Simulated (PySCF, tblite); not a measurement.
# C3H12BOP: geometry, infrared bands and NMR shifts

Aim: predict the infrared bands and NMR shifts of C3H12BOP (`[BH3-][P@@H+](C)COC`).

Programs: tblite 0.8.0 and PySCF 2.14.0, with density-fitted response routines of our own. Each step states its level of theory. These are calculated values for one molecule in the gas phase, unless marked as measured. Atoms count from 0, in the outputs and in this text.

## (1) The molecule as given

18 atoms, charge 0, multiplicity 1; geometry from: force field or distance geometry start.

Bonds of the start (Å): B0–P1 1.89, P1–C2 1.79, P1–C3 1.82, C3–O4 1.39, O4–C5 1.36, B0–H6 1.19, B0–H7 1.21, B0–H8 1.21, P1–H9 1.41, C2–H10 1.10, C2–H11 1.13, C2–H12 1.11, C3–H13 1.11, C3–H14 1.13, C5–H15 1.10, C5–H16 1.13, C5–H17 1.11.

## (2) Geometry optimisation with GFN2-xTB

What the job is given:

```
{"job": {"kind": "relax", "xc": "GFN2-xTB", "basis": "xTB"}, "charge": 0, "multiplicity": 1}
B     -0.805300     0.301000     1.606600
P     -0.494500    -0.429600    -0.110100
C     -2.087900    -0.692500    -0.889000
C      0.529100     0.725500    -1.070600
O      1.556600     1.127000    -0.225700
C      2.366000     0.127000     0.228000
H      0.172200     0.370400     2.275300
H     -1.289300     1.400100     1.429300
H     -1.686300    -0.330200     2.142700
H      0.227200    -1.635500     0.037000
H     -2.611200    -1.538900    -0.422000
H     -1.900700    -0.992000    -1.958600
H     -2.708700     0.225300    -0.834300
H      0.941700     0.221500    -1.973800
H     -0.080000     1.631900    -1.351900
H      1.814600    -0.615600     0.826400
H      3.192500     0.524300     0.893700
H      2.855300    -0.413500    -0.614900
```

Started as:

```bash
$ OMP_NUM_THREADS=1 python probes_run.py task.json out
```

One launch serves the whole session: the jobs run in the order shown.

**Question.** This job is followed by: GFN2-xTB harmonic vibrations, gas phase; GIAO PBE0/pcSseg-1 NMR shielding, non-relativistic, gas phase. What will the session give for the following? strongest single infrared mode (GFN2-xTB); zero-point energy (GFN2-xTB); ¹³C shifts against TMS (PBE0/pcSseg-1); ¹H shifts against TMS (PBE0/pcSseg-1, means over atoms taken as alike); ¹¹B shifts against BF3·OEt2 (PBE0/pcSseg-1); ³¹P shifts against H3PO4 (PBE0/pcSseg-1); ¹⁷O shifts against H2O (PBE0/pcSseg-1); surface potential, least and greatest.

The runs gave:

| quantity | value |
| --- | --- |
| strongest single infrared mode (GFN2-xTB) | 2223 cm⁻¹, 320 km/mol |
| zero-point energy (GFN2-xTB) | 90.2 kcal/mol |
| ¹³C shifts against TMS (PBE0/pcSseg-1) | 74.0, 60.8, 6.5 ppm |
| ¹H shifts against TMS (PBE0/pcSseg-1, means over atoms taken as alike) | 4.89, 4.15, 4.12, 3.51, 1.10, 0.84 ppm |
| ¹¹B shifts against BF3·OEt2 (PBE0/pcSseg-1) | -51.0 ppm |
| ³¹P shifts against H3PO4 (PBE0/pcSseg-1) | -51.2 ppm |
| ¹⁷O shifts against H2O (PBE0/pcSseg-1) | 17.0 ppm |
| surface potential, least and greatest | -1.48 V and 1.41 V |

Relaxing lowered the energy by 0.737 eV in 80 steps; the close pair that moved most is P1–C3, from 1.818 to 1.869 Å. All 48 modes are real, so the xTB geometry is a minimum. The strongest single mode, at 2223 cm⁻¹, moves mainly H9. Unscaled tight-binding wavenumbers are off by several per cent, some by more. Its intensities can rank the bands wrongly. At PBE0/pcSseg-1: The widest tensor belongs to P1: span 136 ppm, with a paramagnetic part of -599 ppm.

Wall-clock with 18 atoms in the input: PBE0/pcSseg-1 NMR shielding in PySCF, 73 s, on one thread of AMD EPYC. The hosts were shared with other jobs.
